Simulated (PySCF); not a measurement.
# C4FeN4Se4−: ligand-field states, spin distribution

Aim: compute the ligand-field states, spin distribution of C4FeN4Se4−.

Computed with PySCF 2.14.0 and routines of our own; the level stands in each step. Atoms count from 0.

## 1. The system as given

13 atoms, charge -1, states of the metal's open shell are computed; geometry from: model start, shaken.

## 2. Geometry optimisation at PBE0-D3(BJ)/def2-SVP

Job settings and geometry (Å):

```
{"job": {"xc": "PBE0", "basis": "def2-SVP", "d3": "d3bj", "grid": 1, "maxiter": 45, "kind": "geom"}, "charge": -1, "metal": "Fe", "open_shell": "d5"}
Fe     0.000020     0.004480    -0.004110
N      1.086490     1.093030     1.084980
C      1.776250     1.795460     1.767970
Se     2.793730     2.810380     2.808390
N     -1.098270    -1.113810     1.099410
C     -1.764920    -1.795520     1.768490
Se    -2.831550    -2.822380     2.775410
N     -1.103380     1.080840    -1.095780
C     -1.773000     1.772550    -1.813100
Se    -2.811120     2.802310    -2.801340
N      1.076900    -1.107020    -1.114530
C      1.763220    -1.759440    -1.787470
Se     2.802550    -2.789770    -2.811790
```

On the command line:

```sh
$ OMP_NUM_THREADS=1 python lf_run.py task.json out
```

The driver reads the jobs from task.json and runs them one after another.

The program printed:

```text
step   0  E = -11238.18798736  max force = 0.042438
step   1  E = -11238.19450728  max force = 0.005612
step   2  E = -11238.19471058  max force = 0.002328
step   3  E = -11238.19473898  max force = 0.000845
step   4  E = -11238.19474585  max force = 0.000526
step   5  E = -11238.19474916  max force = 0.000221
optimisation converged
```

Run time: 33 min. Hardware: 1 thread of Arm Neoverse V1, shared host; peak memory 2.1 GiB.

Step by step:

```csv
step,energy from step 0 (eV),largest force component (eV/Å)
0,0.0000,2.1823
1,-0.1774,0.2886
2,-0.1829,0.1197
3,-0.1837,0.0435
4,-0.1839,0.0270
5,-0.1840,0.0114
```

Distances of close pairs at the start and the end, largest changes first:

```csv
bond,before (Å),after (Å),change (Å)
C5–Se6,1.791,1.742,-0.049
C11–Se12,1.786,1.742,-0.044
Fe0–N1,1.885,1.920,+0.035
C2–Se3,1.774,1.742,-0.032
Fe0–N7,1.889,1.920,+0.031
N10–C11,1.162,1.186,+0.024
C8–Se9,1.765,1.742,-0.023
N4–C5,1.165,1.186,+0.021
```

Final coordinates:

```csv
atom,x (Å),y (Å),z (Å)
Fe0,-0.0179,-0.0108,-0.0023
N1,1.0911,1.0949,1.1077
C2,1.7763,1.7851,1.7857
Se3,2.7833,2.7991,2.7816
N4,-1.1239,-1.1242,1.1024
C5,-1.8067,-1.8126,1.7847
Se6,-2.8078,-2.8250,2.7884
N7,-1.1251,1.1021,-1.1073
C8,-1.7903,1.7935,-1.8038
Se9,-2.7678,2.8078,-2.8284
N10,1.0910,-1.1110,-1.1161
C11,1.7929,-1.7752,-1.8030
Se12,2.8219,-2.7525,-2.8130
```

```csv
at the end point,value
"rotational constants (GHz, main isotopes)","0.093, 0.092, 0.092"
⟨S²⟩,8.780
```

## 3. Ligand-field states: state-averaged CASSCF in dichloromethane

Job settings and geometry (Å):

```
{"job": {"kind": "lf", "basis": {"metal": "x2c-TZVPall", "ligand": "x2c-SVPall"}, "nevpt": true, "solvent": "dichloromethane"}, "charge": -1, "metal": "Fe", "open_shell": "d5"}
Fe     0.000000     0.000000     0.000000
N      1.105824     1.109174     1.109174
C      1.774937     1.801209     1.801209
Se     2.758549     2.817745     2.817745
N      1.108056    -1.108056    -1.108056
C      1.792549    -1.792549    -1.792549
Se     2.798289    -2.798289    -2.798289
N     -1.109174    -1.105824     1.109174
C     -1.801209    -1.774937     1.801209
Se    -2.817745    -2.758549     2.817745
N     -1.109174     1.109174    -1.105824
C     -1.801209     1.801209    -1.774937
Se    -2.817745     2.817745    -2.758549
```

Method: state-averaged CASSCF of the metal d shell, SC-NEVPT2 on the averaged canonical orbitals, state-interaction spin-orbit coupling.

The program printed:

```text
basis functions 288, electrons 215, active (5e, 5o)
stage 1: DIIS on the effective Fock matrix, level shift 0.30
cycle   1  E = -11346.0414978349  dE = -1.135e+04  max|g| = 2.742e+00
cycle   2  E = -11350.0626682133  dE = -4.021e+00  max|g| = 1.465e+00
cycle   3  E = -11351.1319127513  dE = -1.069e+00  max|g| = 4.884e-01
cycle   4  E = -11350.9506676612  dE =  1.812e-01  max|g| = 3.486e-01
cycle   5  E = -11349.6634512131  dE =  1.287e+00  max|g| = 1.116e+00
cycle   6  E = -11344.5686836704  dE =  5.095e+00  max|g| = 2.287e+00
cycle   7  E = -11344.1636836828  dE =  4.050e-01  max|g| = 2.262e+00
cycle   8  E = -11344.6323095347  dE = -4.686e-01  max|g| = 2.157e+00
cycle   9  E = -11345.1227658839  dE = -4.905e-01  max|g| = 2.068e+00
cycle  10  E = -11345.1724407853  dE = -4.967e-02  max|g| = 2.098e+00
cycle  11  E = -11344.8205044371  dE =  3.519e-01  max|g| = 2.005e+00
cycle  12  E = -11344.8092400831  dE =  1.126e-02  max|g| = 2.114e+00
cycle  13  E = -11344.9235355010  dE = -1.143e-01  max|g| = 1.920e+00
cycle  14  E = -11345.2797832530  dE = -3.562e-01  max|g| = 1.920e+00
cycle  15  E = -11350.2080408275  dE = -4.928e+00  max|g| = 7.600e-01
stage 2: quasi-Newton rotations from the point of smallest gradient
cycle  17  E = -11351.1283888906  dE = -1.777e-01  max|g| = 3.518e-01
cycle  18  E = -11351.1859409911  dE = -5.755e-02  max|g| = 1.973e-01
cycle  19  E = -11351.2183885551  dE = -3.245e-02  max|g| = 1.707e-02
cycle  20  E = -11351.2205530296  dE = -2.164e-03  max|g| = 7.591e-03
cycle  21  E = -11351.2210265624  dE = -4.735e-04  max|g| = 7.745e-03
cycle  22  E = -11351.2211494480  dE = -1.229e-04  max|g| = 2.928e-03
cycle  23  E = -11351.2211718585  dE = -2.241e-05  max|g| = 1.338e-03
cycle  24  E = -11351.2211775203  dE = -5.662e-06  max|g| = 6.312e-04
cycle  25  E = -11351.2211783735  dE = -8.532e-07  max|g| = 1.414e-04
cycle  26  E = -11351.2211784814  dE = -1.079e-07  max|g| = 9.153e-05
cycle  27  E = -11351.2211785039  dE = -2.250e-08  max|g| = 3.297e-05
cycle  28  E = -11351.2211785075  dE = -3.596e-09  max|g| = 1.303e-05
cycle  29  E = -11351.2211785082  dE = -6.748e-10  max|g| = 4.486e-06
converged average energy = -11351.2211785082

 mult deg   label        CASSCF/cm-1   NEVPT2/cm-1
   6   1   6A1                 0.0           0.0
   4   1   4A2             28171.9       23654.4
   4   2   4E              28192.2       23691.3
   4   2   4E              30739.6       27471.7
   4   1   4A1             30740.2       27472.6
   4   1   4A1             31857.0       29210.7
   4   2   4E              32073.2       29258.3
   4   1   4A1             37965.0       32479.9
   4   2   4E              37967.6       32493.7
   2   1   2A1             39378.6       32879.8
   2   2   2E              39418.8       32956.4
   4   2   4E              39976.8       35039.8
   4   2   4E              40317.8       37006.4
   4   1   4A2             40345.8       37052.8
   2   1   2A2             41956.5       37132.5
   2   1   2A2             42646.2       38203.6
   2   2   2E              42662.7       38234.4
   2   2   2E              43584.4       39289.8
   2   1   2A1             43604.2       39332.9
   2   2   2E              44304.9       40400.1
   2   1   2A1             45420.9       42512.6
   2   1   2A1             48211.5       42955.9
   2   2   2E              48223.2       42973.7
   2   2   2E              49653.8       43199.6
   2   2   2E              51364.9       44904.2
   2   1   2A2             51374.6       44918.8
   4   1   4A2             53425.2       46381.7
   4   2   4E              53461.7       46464.6
   4   1   4A2             54234.5       47091.2
   2   1   2A1             53594.5       47524.5
   2   2   2E              53601.5       47530.2
   2   2   2E              55309.4       49494.8
   2   1   2A2             55312.8       49499.7
   4   2   4E              55589.7       49532.0
   4   1   4A1             55591.3       49533.5
   2   1   2A2             54575.9       49569.1
   2   1   2A1             56569.8       49757.3
   2   2   2E              56352.7       50195.6
   2   2   2E              57179.9       51799.1
   2   1   2A2             57201.1       51832.1
   2   2   2E              58709.8       52868.6
   2   1   2A1             58717.6       52872.6
   2   1   2A1             60826.4       53259.2
   2   2   2E              60829.1       53284.8
   2   2   2E              59602.6       54117.4
   2   1   2A2             59758.9       54651.6
   2   2   2E              59772.1       54662.3
   2   1   2A2             62791.5       55473.5
   2   2   2E              62789.5       55477.6
   2   1   2A2             63140.3       56305.5
   2   1   2A1             67728.7       57965.0
   2   2   2E              63776.7       60004.1
   2   1   2A1             63800.8       60061.3
   2   2   2E              75992.3       65687.6
   2   2   2E              76991.9       66836.4
   2   1   2A1             77003.4       66852.4
   2   2   2E              83498.2       71745.2
   2   1   2A2             83937.8       72724.4
   2   2   2E              83948.1       72741.7
   2   2   2E              84702.2       73947.7

spin-orbit levels / cm-1
      0.00  x6  6A1 1.00
  23628.85  x2  4A2 0.79 4E 0.21
  23634.19  x2  4A2 0.82 4E 0.17
  23657.75  x2  4E 0.98
  23680.41  x2  4E 0.85 4A2 0.15
  23697.11  x2  4E 0.82 4A2 0.17
  23704.37  x2  4E 0.96 4A2 0.04
  27400.77  x2  4E 0.77 4A1 0.22
  27404.13  x2  4E 0.62 4A1 0.38
  27404.24  x2  4E 0.61 4A1 0.39
  27508.92  x4  4E 0.66 4A1 0.34
  27572.30  x2  4E 0.66 4A1 0.33
  29203.35  x2  4A1 0.96 4E 0.04
  29203.46  x2  4A1 0.96 4E 0.04
  29248.70  x2  4E 1.00
  29256.49  x2  4E 0.96 4A1 0.04
  29256.70  x2  4E 0.96 4A1 0.04
  29259.34  x2  4E 1.00
  32173.06  x2  4E 0.64 4A1 0.35
  32305.62  x2  4A1 0.57 4E 0.34 2E 0.08
  32310.12  x2  4E 0.84 2A1 0.07 4A1 0.05
  32617.88  x2  4E 0.62 4A1 0.37
  32618.16  x2  4E 0.69 4A1 0.29
  32663.50  x2  4E 0.70 4A1 0.30
  32778.60  x2  2A1 0.65 2E 0.25 4E 0.10
  32827.20  x2  2E 0.91 4A1 0.05 4E 0.03
  33334.23  x2  2E 0.71 2A1 0.27
```

Wall time 2.5 min (1 thread of Arm Neoverse V1, shared host); peak memory 1.2 GiB.

In short:

```csv
quantity,value
spin-orbit constant ζ,427 cm⁻¹
```

Powder susceptibility:

```csv
T (K),χT (cm³ K/mol),μ(eff)
2,4.385,5.92
5,4.385,5.92
10,4.385,5.92
20,4.385,5.92
30,4.385,5.92
50,4.385,5.92
75,4.385,5.92
100,4.385,5.92
150,4.385,5.92
200,4.385,5.92
250,4.385,5.92
300,4.385,5.92
```

The fields below are evaluated on a grid from the run's orbitals.

The spin density lies nearest to Fe0 91 %.

## 4. Spin distribution: unrestricted DFT, spin states

Settings changed since step 3:

```diff
@@ -1,2 +1,2 @@
-{"job": {"kind": "lf", "basis": {"metal": "x2c-TZVPall", "ligand": "x2c-SVPall"}, "nevpt": true, "solvent": "dichloromethane"}, "charge": -1, "metal": "Fe", "open_shell": "d5"}
+{"job": {"kind": "spin", "xc": "TPSSh"}, "charge": -1, "metal": "Fe", "open_shell": "d5"}
 Fe     0.000000     0.000000     0.000000
```

Level: unrestricted DFT energies of the spin multiplicities at one geometry, beside CASSCF and NEVPT2 of the metal shell.

The program printed:

```text
multiplicity 6
final grid: 154352 points
cycle   1  E = -11359.4101942754  dE =  2.352e+00  |g| = 3.003e+00  |ddm| = 1.807e+00
cycle   2  E = -11339.3906968895  dE =  2.002e+01  |g| = 6.409e+00  |ddm| = 1.306e+01
cycle   3  E = -11360.6711981063  dE = -2.128e+01  |g| = 1.658e+00  |ddm| = 1.312e+01
cycle   4  E = -11360.1267191357  dE =  5.445e-01  |g| = 1.951e+00  |ddm| = 2.308e+00
cycle   5  E = -11361.7648892779  dE = -1.638e+00  |g| = 6.805e-01  |ddm| = 1.544e+00
cycle   6  E = -11361.8758791854  dE = -1.110e-01  |g| = 2.745e-01  |ddm| = 4.227e-01
cycle   7  E = -11361.9052379284  dE = -2.936e-02  |g| = 1.135e-01  |ddm| = 3.468e-01
cycle   8  E = -11361.9122618220  dE = -7.024e-03  |g| = 2.287e-02  |ddm| = 1.273e-01
cycle   9  E = -11361.9124314031  dE = -1.696e-04  |g| = 1.274e-02  |ddm| = 2.488e-02
cycle  10  E = -11361.9125043676  dE = -7.296e-05  |g| = 2.844e-03  |ddm| = 1.117e-02
cycle  11  E = -11361.9125067649  dE = -2.397e-06  |g| = 3.622e-03  |ddm| = 5.302e-03
cycle  12  E = -11361.9125106798  dE = -3.915e-06  |g| = 1.470e-03  |ddm| = 1.991e-03
cycle  13  E = -11361.9125114546  dE = -7.748e-07  |g| = 4.536e-04  |ddm| = 1.037e-03
converged SCF energy = -11361.9125114546
multiplicity 4
final grid: 154352 points
cycle   1  E = -11358.2067414646  dE =  3.458e+00  |g| = 3.454e+00  |ddm| = 2.048e+00
cycle   2  E = -11323.1036220318  dE =  3.510e+01  |g| = 9.846e+00  |ddm| = 1.301e+01
cycle   3  E = -11349.1542314695  dE = -2.605e+01  |g| = 4.283e+00  |ddm| = 1.272e+01
cycle   4  E = -11352.5605762277  dE = -3.406e+00  |g| = 5.511e+00  |ddm| = 4.134e+00
cycle   5  E = -11352.5959133790  dE = -3.534e-02  |g| = 5.498e+00  |ddm| = 3.504e-02
cycle   6  E = -11352.5740703979  dE =  2.184e-02  |g| = 5.503e+00  |ddm| = 2.172e-01
cycle   7  E = -11352.6945418038  dE = -1.205e-01  |g| = 5.433e+00  |ddm| = 8.964e-01
cycle   8  E = -11352.6810192806  dE =  1.352e-02  |g| = 5.436e+00  |ddm| = 3.870e-02
cycle   9  E = -11352.7289749356  dE = -4.796e-02  |g| = 5.419e+00  |ddm| = 3.654e-01
cycle  10  E = -11350.6075903183  dE =  2.121e+00  |g| = 6.022e+00  |ddm| = 2.571e+00
[... 20 cycles left out ...]
cycle  31  E = -11361.0149392176  dE = -3.447e+01  |g| = 1.283e+00  |ddm| = 1.826e+01
cycle  32  E = -11357.6819900994  dE =  3.333e+00  |g| = 3.363e+00  |ddm| = 2.765e+00
cycle  33  E = -11361.4193249818  dE = -3.737e+00  |g| = 9.699e-01  |ddm| = 2.052e+00
cycle  34  E = -11361.7288366302  dE = -3.095e-01  |g| = 5.732e-01  |ddm| = 1.201e+00
cycle  35  E = -11361.8303606067  dE = -1.015e-01  |g| = 2.778e-01  |ddm| = 5.661e-01
cycle  36  E = -11361.8523565836  dE = -2.200e-02  |g| = 1.604e-01  |ddm| = 2.384e-01
cycle  37  E = -11361.8618152040  dE = -9.459e-03  |g| = 6.342e-02  |ddm| = 1.643e-01
cycle  38  E = -11361.8648530205  dE = -3.038e-03  |g| = 7.614e-02  |ddm| = 1.881e-01
cycle  39  E = -11361.8667800002  dE = -1.927e-03  |g| = 4.804e-02  |ddm| = 5.296e-02
cycle  40  E = -11361.8685075102  dE = -1.728e-03  |g| = 3.500e-02  |ddm| = 1.073e-01
SCF not converged, last energy = -11361.8685075102
restart with level shift 0.25
final grid: 154352 points
cycle   1  E = -11361.7943203278  dE = -1.291e-01  |g| = 4.290e-01  |ddm| = 7.428e-01
cycle   2  E = -11361.7300272761  dE =  6.429e-02  |g| = 7.203e-01  |ddm| = 5.481e-01
cycle   3  E = -11361.8496506426  dE = -1.196e-01  |g| = 1.061e-01  |ddm| = 2.640e-01
cycle   4  E = -11361.8562983218  dE = -6.648e-03  |g| = 1.030e-01  |ddm| = 1.446e-01
cycle   5  E = -11361.8599202430  dE = -3.622e-03  |g| = 7.227e-02  |ddm| = 7.948e-02
cycle   6  E = -11361.8625732056  dE = -2.653e-03  |g| = 3.547e-02  |ddm| = 6.539e-02
cycle   7  E = -11361.8640217677  dE = -1.449e-03  |g| = 2.043e-02  |ddm| = 4.862e-02
cycle   8  E = -11361.8652603213  dE = -1.239e-03  |g| = 1.204e-02  |ddm| = 5.169e-02
cycle   9  E = -11361.8661268060  dE = -8.665e-04  |g| = 1.099e-02  |ddm| = 4.043e-02
cycle  10  E = -11361.8669491001  dE = -8.223e-04  |g| = 1.222e-02  |ddm| = 4.223e-02
...
cycle  51  E = -11361.8710143148  dE = -1.164e-05  |g| = 1.260e-03  |ddm| = 5.511e-03
cycle  52  E = -11361.8710284024  dE = -1.409e-05  |g| = 1.653e-03  |ddm| = 6.991e-03
cycle  53  E = -11361.8710408418  dE = -1.244e-05  |g| = 1.359e-03  |ddm| = 5.859e-03
cycle  54  E = -11361.8710530504  dE = -1.221e-05  |g| = 1.343e-03  |ddm| = 5.880e-03
cycle  55  E = -11361.8710657582  dE = -1.271e-05  |g| = 1.448e-03  |ddm| = 6.213e-03
cycle  56  E = -11361.8710793761  dE = -1.362e-05  |g| = 1.656e-03  |ddm| = 6.761e-03
cycle  57  E = -11361.8710917915  dE = -1.242e-05  |g| = 1.420e-03  |ddm| = 5.986e-03
cycle  58  E = -11361.8711039134  dE = -1.212e-05  |g| = 1.395e-03  |ddm| = 5.970e-03
cycle  59  E = -11361.8711165314  dE = -1.262e-05  |g| = 1.488e-03  |ddm| = 6.338e-03
cycle  60  E = -11361.8711324564  dE = -1.593e-05  |g| = 2.525e-03  |ddm| = 9.052e-03
SCF not converged, last energy = -11361.8711324564
multiplicity 2
final grid: 154352 points
cycle   1  E = -11357.2287826647  dE =  4.402e+00  |g| = 3.697e+00  |ddm| = 2.159e+00
cycle   2  E = -11281.8412099849  dE =  7.539e+01  |g| = 1.122e+01  |ddm| = 2.178e+01
cycle   3  E = -11346.2446100853  dE = -6.440e+01  |g| = 4.584e+00  |ddm| = 2.051e+01
cycle   4  E = -11352.1233240303  dE = -5.879e+00  |g| = 5.430e+00  |ddm| = 7.923e+00
cycle   5  E = -11352.0978494032  dE =  2.547e-02  |g| = 5.442e+00  |ddm| = 2.842e-01
cycle   6  E = -11351.8308766674  dE =  2.670e-01  |g| = 5.463e+00  |ddm| = 1.229e+00
cycle   7  E = -11352.1115098040  dE = -2.806e-01  |g| = 5.389e+00  |ddm| = 1.013e+00
cycle   8  E = -11351.9889021218  dE =  1.226e-01  |g| = 5.403e+00  |ddm| = 1.086e-01
cycle   9  E = -11352.2744329458  dE = -2.855e-01  |g| = 5.348e+00  |ddm| = 1.478e-01
cycle  10  E = -11348.2489374759  dE =  4.025e+00  |g| = 6.161e+00  |ddm| = 1.737e+00
[... 20 cycles left out ...]
cycle  31  E = -11361.6612405121  dE = -4.266e+00  |g| = 5.435e-01  |ddm| = 1.935e+00
cycle  32  E = -11361.1581890308  dE =  5.031e-01  |g| = 1.322e+00  |ddm| = 1.491e+00
cycle  33  E = -11361.8102501982  dE = -6.521e-01  |g| = 2.097e-01  |ddm| = 1.106e+00
cycle  34  E = -11361.8226752623  dE = -1.243e-02  |g| = 1.602e-01  |ddm| = 5.330e-01
cycle  35  E = -11361.8370963180  dE = -1.442e-02  |g| = 7.425e-02  |ddm| = 2.914e-01
cycle  36  E = -11361.8396774601  dE = -2.581e-03  |g| = 3.028e-02  |ddm| = 7.987e-02
cycle  37  E = -11361.8409761577  dE = -1.299e-03  |g| = 3.425e-02  |ddm| = 9.434e-02
cycle  38  E = -11361.8422820532  dE = -1.306e-03  |g| = 2.829e-02  |ddm| = 7.247e-02
cycle  39  E = -11361.8427721127  dE = -4.901e-04  |g| = 2.506e-02  |ddm| = 2.559e-02
cycle  40  E = -11361.8425396823  dE =  2.324e-04  |g| = 2.638e-02  |ddm| = 1.335e-02
SCF not converged, last energy = -11361.8425396823
restart with level shift 0.25
final grid: 154352 points
cycle   1  E = -11361.7732334060  dE = -1.423e-01  |g| = 4.137e-01  |ddm| = 7.435e-01
cycle   2  E = -11361.7076569278  dE =  6.558e-02  |g| = 7.218e-01  |ddm| = 5.343e-01
cycle   3  E = -11361.8272728524  dE = -1.196e-01  |g| = 1.069e-01  |ddm| = 2.602e-01
cycle   4  E = -11361.8332700756  dE = -5.997e-03  |g| = 9.958e-02  |ddm| = 1.399e-01
cycle   5  E = -11361.8366503560  dE = -3.380e-03  |g| = 5.669e-02  |ddm| = 7.263e-02
cycle   6  E = -11361.8382758697  dE = -1.626e-03  |g| = 2.648e-02  |ddm| = 5.181e-02
cycle   7  E = -11361.8390872642  dE = -8.114e-04  |g| = 1.392e-02  |ddm| = 3.577e-02
cycle   8  E = -11361.8397378089  dE = -6.505e-04  |g| = 9.739e-03  |ddm| = 3.682e-02
cycle   9  E = -11361.8402353445  dE = -4.975e-04  |g| = 9.914e-03  |ddm| = 3.002e-02
cycle  10  E = -11361.8406596500  dE = -4.243e-04  |g| = 8.515e-03  |ddm| = 2.587e-02
...
cycle  51  E = -11361.8513856569  dE = -2.576e-05  |g| = 2.038e-03  |ddm| = 7.838e-03
cycle  52  E = -11361.8514017609  dE = -1.610e-05  |g| = 1.885e-03  |ddm| = 6.885e-03
cycle  53  E = -11361.8514118974  dE = -1.014e-05  |g| = 2.408e-03  |ddm| = 7.870e-03
cycle  54  E = -11361.8514216155  dE = -9.718e-06  |g| = 2.071e-03  |ddm| = 4.694e-03
cycle  55  E = -11361.8514275175  dE = -5.902e-06  |g| = 2.137e-03  |ddm| = 4.717e-03
cycle  56  E = -11361.8514324470  dE = -4.930e-06  |g| = 1.543e-03  |ddm| = 3.599e-03
cycle  57  E = -11361.8514365478  dE = -4.101e-06  |g| = 8.683e-04  |ddm| = 2.968e-03
cycle  58  E = -11361.8514391000  dE = -2.552e-06  |g| = 6.609e-04  |ddm| = 2.462e-03
cycle  59  E = -11361.8514410659  dE = -1.966e-06  |g| = 5.935e-04  |ddm| = 2.161e-03
cycle  60  E = -11361.8514427679  dE = -1.702e-06  |g| = 5.223e-04  |ddm| = 1.960e-03
SCF not converged, last energy = -11361.8514427679
```

It took 45 min on 1 thread of Arm Neoverse V1, shared host; peak memory 1.7 GiB.

Diagnosis: Numbers from the part that failed are no properties of the molecule.

## 5. Spin distribution: unrestricted DFT energies of the spin multiplicities

Settings changed since step 4:

```diff
@@ -1,2 +1,2 @@
-{"job": {"kind": "spin", "xc": "TPSSh"}, "charge": -1, "metal": "Fe", "open_shell": "d5"}
+{"job": {"kind": "spin", "xc": "B3LYP"}, "charge": -1, "metal": "Fe", "open_shell": "d5"}
 Fe     0.000000     0.000000     0.000000
```

Level: unrestricted DFT energies of the spin multiplicities.

The job wrote nothing before its time ran out.

Wall time 24 min (1 thread of Arm Neoverse V1, shared host).

Diagnosis: The job ran out of its time limit before it wrote results. Cure: ask for fewer states or a smaller basis, or allow more time.

## 6. Outcome

| quantity | value |
| --- | --- |
| rotational constants (main isotopes) | 0.09, 0.09, 0.09 GHz |
| spin-orbit constant ζ (step 3, state-averaged CASSCF in dichloromethane) | 427 cm⁻¹ |
| ground multiplicity, μ(eff) at 300 K (step 3, 4 donors at 1.92 Å) | 6, 5.92 μB |
| runs | 2 failed, 0 ended on unsound input |

What this shows: Over 5 steps the energy fell by 0.184 eV; of the close pairs, C5–Se6 changed most, 1.791 to 1.742 Å. No frequency check was run at this level, so the end point may be a saddle. In step 3, χT goes from 4.38 at 2 K to 4.38 cm³ K/mol at 300 K: nearly flat, so one level governs the whole range.
